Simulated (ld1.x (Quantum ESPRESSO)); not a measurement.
# A PAW potential for gold, from input to tests

Task: generate the file, and judge it by its errors in other configurations, its logarithmic derivatives, its ghosts and its cutoff.

Program: ld1.x (Quantum ESPRESSO) 7.5. Reference atom: PBEsol, scalar-relativistic, spherical and spin-unpolarised. All values are calculated.

**1. The design**

Typed settings, in words:

| Quantity | Value |
| --- | --- |
| element | gold (Au, Z = 79) |
| type | PAW |
| frozen core | [Kr] 4d10 4f14 |
| valence charge | 19 |
| reference configuration | 5s2 5p6 5d10 6s0 6p1 |
| partial waves | 5s (bound): rcut 1.20, rcutus 1.35 bohr; 6s (bound, empty): rcut 1.20, rcutus 1.35 bohr; 5p (bound): rcut 1.60, rcutus 1.70 bohr; 6p (bound): rcut 1.60, rcutus 1.70 bohr; 5d (bound): rcut 1.70, rcutus 2.25 bohr; 5d channel at 0.05 Ry: rcut 1.70, rcutus 2.25 bohr |
| local potential | all-electron potential smoothed inside 1.30 bohr (lloc = -1) |
| core correction | Bessel-smoothed model core inside 1.00 bohr |
| augmentation charge | BESSEL, radius 0.90 bohr |

The outer shells as boxes (Hund's rule for the drawing; the calculation is spin-unpolarised):

```
[Kr] core
4d [↑↓][↑↓][↑↓][↑↓][↑↓]
4f [↑↓][↑↓][↑↓][↑↓][↑↓][↑↓][↑↓]
5s [↑↓]
5p [↑↓][↑↓][↑↓]
5d [↑↓][↑↓][↑↓][↑↓][↑↓]
6s [  ]
6p [↑ ][  ][  ]
```

**2. Generation**

Input file Au.in:

```
 &input
   title='Au', zed=79., rel=1, dft='PBESOL', iswitch=3,
   config='[Xe] 4f14 5d10 6s0 6p1',
   nld=3, rlderiv=2.45, eminld=-10.0, emaxld=5.0, deld=0.04
 /
 &inputp
   pseudotype=3, lpaw=.true., tm=.true., lloc=-1, rcloc=1.30,
   nlcc=.true., new_core_ps=.true., rcore=1.00,
   which_augfun='BESSEL', rmatch_augfun=0.90,
   file_pseudopw='Au.UPF', file_wfcaegen='ae.wfc', file_wfcncgen='nc.wfc', file_beta='beta', file_chi='chi', file_wfcusgen='us.wfc'
 /
6
5S  1  0   2.00   0.00  1.20  1.35  0.0
6S  2  0   0.00   0.00  1.20  1.35  0.0
5P  2  1   6.00   0.00  1.60  1.70  0.0
6P  3  1   1.00   0.00  1.60  1.70  0.0
5D  3  2  10.00   0.00  1.70  2.25  0.0
5D  3  2   0.00   0.05  1.70  2.25  0.0
 &test
   configts(1)='5s2 5p6 5d10 6s0 6p1'
 /
```

Started as:

```bash
$ ld1.x < Au.in > Au.out
```

Output in Au.out (without the banner and most projector matrices):

```text
     Program LD1 v.7.5
     --------------------------- All-electron run ----------------------------

     Au
     scalar relativistic calculation

     atomic number is 79.00
     dft =PBESOL   lsd =0 sic =0 latt =0  beta=0.20 tr2=1.0E-14
     Exchange-correlation= PBESOL
                           (   1   4  10   8   0   0   0)
     mesh =1279 r(mesh) = 100.03820 a.u. xmin = -7.00 dx = 0.01250
     1 Ry =  13.60569312 eV, c = 137.03599908

     n l     nl                  e(Ry)          e(Ha)          e(eV)
     1 0     1S 1( 2.00)     -5935.9185     -2967.9593    -80762.2857
     2 0     2S 1( 2.00)     -1047.4651      -523.7325    -14251.4885
     2 1     2P 1( 6.00)      -905.5365      -452.7683    -12320.4519
     3 0     3S 1( 2.00)      -247.3349      -123.6675     -3365.1629
     3 1     3P 1( 6.00)      -206.1790      -103.0895     -2805.2076
     4 0     4S 1( 2.00)       -53.7830       -26.8915      -731.7550
     4 1     4P 1( 6.00)       -40.2893       -20.1447      -548.1644
     3 2     3D 1(10.00)      -162.2344       -81.1172     -2207.3119
     5 0     5S 1( 2.00)        -8.1316        -4.0658      -110.6366
     5 1     5P 1( 6.00)        -4.5592        -2.2796       -62.0307
     4 2     4D 1(10.00)       -24.1014       -12.0507      -327.9160
     4 3     4F 1(14.00)        -6.1269        -3.0635       -83.3613
     5 2     5D 1(10.00)        -0.6637        -0.3319        -9.0305
     6 0     6S 1( 0.00)        -0.5429        -0.2714        -7.3861
     6 1     6P 1( 1.00)        -0.1327        -0.0663        -1.8053

     final scf error:  6.3E-15 reached in  31 iterations

     Etot =  -38012.838304 Ry,  -19006.419152 Ha, -517191.012703 eV

     Ekin =   42539.746903 Ry,   21269.873452 Ha,  578782.741897 eV
     Encl =  -94597.499730 Ry,  -47298.749865 Ha,-1287064.551533 eV
     Eh   =   14758.811193 Ry,    7379.405597 Ha,  200803.855953 eV
     Exc  =    -713.896670 Ry,    -356.948335 Ha,   -9713.059019 eV

     normalization and overlap integrals

     s(1S/1S) =  1.000000  <r> =   0.0169  <r2> =    0.0004  r(max) =   0.0104
     s(2S/2S) =  1.000000  <r> =   0.0711  <r2> =    0.0060  r(max) =   0.0604
     s(2P/2P) =  1.000000  <r> =   0.0643  <r2> =    0.0050  r(max) =   0.0501
     s(3S/3S) =  1.000000  <r> =   0.1839  <r2> =    0.0387  r(max) =   0.1704
     s(3P/3P) =  1.000000  <r> =   0.1852  <r2> =    0.0398  r(max) =   0.1683
     s(4S/4S) =  1.000000  <r> =   0.4071  <r2> =    0.1870  r(max) =   0.3841
     s(4P/4P) =  1.000000  <r> =   0.4337  <r2> =    0.2138  r(max) =   0.4038
     s(3D/3D) =  1.000000  <r> =   0.1677  <r2> =    0.0329  r(max) =   0.1378
     s(5S/5S) =  1.000000  <r> =   0.9268  <r2> =    0.9642  r(max) =   0.8441
     s(5P/5P) =  1.000000  <r> =   1.0730  <r2> =    1.3036  r(max) =   0.9565
     s(4D/4D) =  1.000000  <r> =   0.4585  <r2> =    0.2429  r(max) =   0.4088
     s(4F/4F) =  1.000000  <r> =   0.4987  <r2> =    0.3017  r(max) =   0.3746
     s(5D/5D) =  1.000000  <r> =   1.5939  <r2> =    3.0563  r(max) =   1.2129
     s(6S/6S) =  1.000000  <r> =   2.7636  <r2> =    8.7809  r(max) =   2.2661
     s(6P/6P) =  1.000000  <r> =   4.5046  <r2> =   24.2114  r(max) =   3.3806

     ------------------------ End of All-electron run ------------------------

     --------------------- Generating PAW atomic setup --------------------

      Generating local potential from pseudized AE potential:
      Matching radius rcloc =   1.3000

      Local pseudo, rcloc= 1.291 Estimated cut-off energy=    15.20 Ry

      Computing core charge for nlcc:

       r > 1.01 : true rho core
      Core charge pseudized with two Bessel functions
      Integrated core pseudo-charge :  11.81
      Wfc-us  5S rcutus= 1.357  Estimated cut-off energy=    29.44 Ry
      Wfc-us  6S rcutus= 1.357  Estimated cut-off energy=    57.31 Ry
      Wfc-us  5P rcutus= 1.700  Estimated cut-off energy=    29.77 Ry
      Wfc-us  6P rcutus= 1.700  Estimated cut-off energy=    54.77 Ry
      Wfc-us  5D rcutus= 2.238  Estimated cut-off energy=    23.59 Ry
      Wfc-us  5D rcutus= 2.238  Estimated cut-off energy=    33.27 Ry

     Required augmentation: BESSEL   radius:    0.900000
     Suggested rho cutoff for augmentation: 119.93 Ry

     Estimated PAW energy = -951.546714 Ryd

     The PAW screened D coefficients
    25.48677     8.80654     0.00000     0.00000     0.00000     0.00000
     8.80654     3.07265     0.00000     0.00000     0.00000     0.00000
     0.00000     0.00000     2.55004     2.08522     0.00000     0.00000
     0.00000     0.00000     2.08522     0.83615     0.00000     0.00000
     0.00000     0.00000     0.00000     0.00000    -0.20442     0.01460
     0.00000     0.00000     0.00000     0.00000     0.01460     0.07677

     The PAW descreened D coefficients (US)
    -0.20238    -0.38358     0.00000     0.00000     0.00000     0.00000
    -0.38358    -0.30897     0.00000     0.00000     0.00000     0.00000
     0.00000     0.00000     5.69293    -1.74761     0.00000     0.00000
     0.00000     0.00000    -1.74761    -1.56339     0.00000     0.00000
     0.00000     0.00000     0.00000     0.00000    11.20300     6.37072
     0.00000     0.00000     0.00000     0.00000     6.37072     3.56324

     ------------------- End of pseudopotential generation -------------------

     [... the all-electron block is printed once more ...]


     Computing logarithmic derivative in   2.45794
     Computing logarithmic derivative in   2.45794
     Computing the partial wave expansion
     R is outside the sphere for l=    0 j= 0.00
     R is outside the sphere for l=    0 j= 0.00
     R is outside the sphere for l=    1 j= 0.00
     R is outside the sphere for l=    1 j= 0.00
     R is outside the sphere for l=    2 j= 0.00
     R is outside the sphere for l=    2 j= 0.00

     ---------------------- Testing the pseudopotential ----------------------

     Au
     scalar relativistic calculation

     atomic number is 79.00   valence charge is 19.00
     dft = SLA  PW   PSX  PSC   lsd =0 sic =0 latt =0  beta=0.20 tr2=1.0E-14
     mesh =1279 r(mesh) = 100.03820 xmin = -7.00 dx = 0.01250

     n l     nl             e AE (Ry)        e PS (Ry)    De AE-PS (Ry)
     1 0     5S   1( 2.00)       -8.13164       -8.13163       -0.00001
     2 1     5P   1( 6.00)       -4.55917       -4.55916       -0.00001
     3 2     5D   1(10.00)       -0.66373       -0.66372       -0.00000
     2 0     6S   1( 0.00)       -0.54287       -0.54286       -0.00001
     3 1     6P   1( 1.00)       -0.13269       -0.13269       -0.00000

     eps = 3.5E-15  iter = 30

     Etot =  -38012.838304 Ry,  -19006.419152 Ha, -517191.012703 eV
     Etotps =  -951.546678 Ry,    -475.773339 Ha,  -12946.452089 eV

     Ekin =     461.351114 Ry,     230.675557 Ha,    6277.001678 eV
     Encl =    -929.672173 Ry,    -464.836086 Ha,  -12648.834286 eV
     Ehrt =     230.671170 Ry,     115.335585 Ha,    3138.441152 eV
     Ecxc =    -713.896789 Ry,    -356.948395 Ha,   -9713.060634 eV
     (Ecc =     -31.335615 Ry,     -15.667808 Ha,    -426.342762 eV)

     ---------------------- End of pseudopotential test ----------------------
```

Wall time 3.4 s (1 thread of Intel Xeon 6975P-C, shared host). This counts the later configuration tests of the new file too.

All-electron and pseudo partial waves u(r) = r·R(r), from the program's wave files:

```
r (bohr)    6p AE    6p PS
   0.113  -0.0707  -0.0261
   0.225   0.0244  -0.0969
   0.338   0.1168  -0.1952
   0.450   0.0536  -0.2950
   0.563  -0.0591  -0.3734
   0.675  -0.1461  -0.4116
   0.788  -0.1876  -0.4029
   0.900  -0.1868  -0.3517
   1.013  -0.1552  -0.2695
   1.125  -0.1052  -0.1742
   1.238  -0.0449  -0.0786
   1.350   0.0181   0.0059
   1.463   0.0808   0.0784
   1.575   0.1396   0.1396
   1.688   0.1944   0.1944
   1.800   0.2434   0.2434
   1.913   0.2874   0.2874
   2.025   0.3257   0.3257
   2.138   0.3593   0.3593
   2.250   0.3879   0.3879
   2.363   0.4124   0.4124
   2.475   0.4328   0.4328
   2.588   0.4497   0.4497
   2.700   0.4633   0.4633
   2.813   0.4741   0.4741
   2.925   0.4823   0.4823
```

(Part 1 of 2 ends here.)
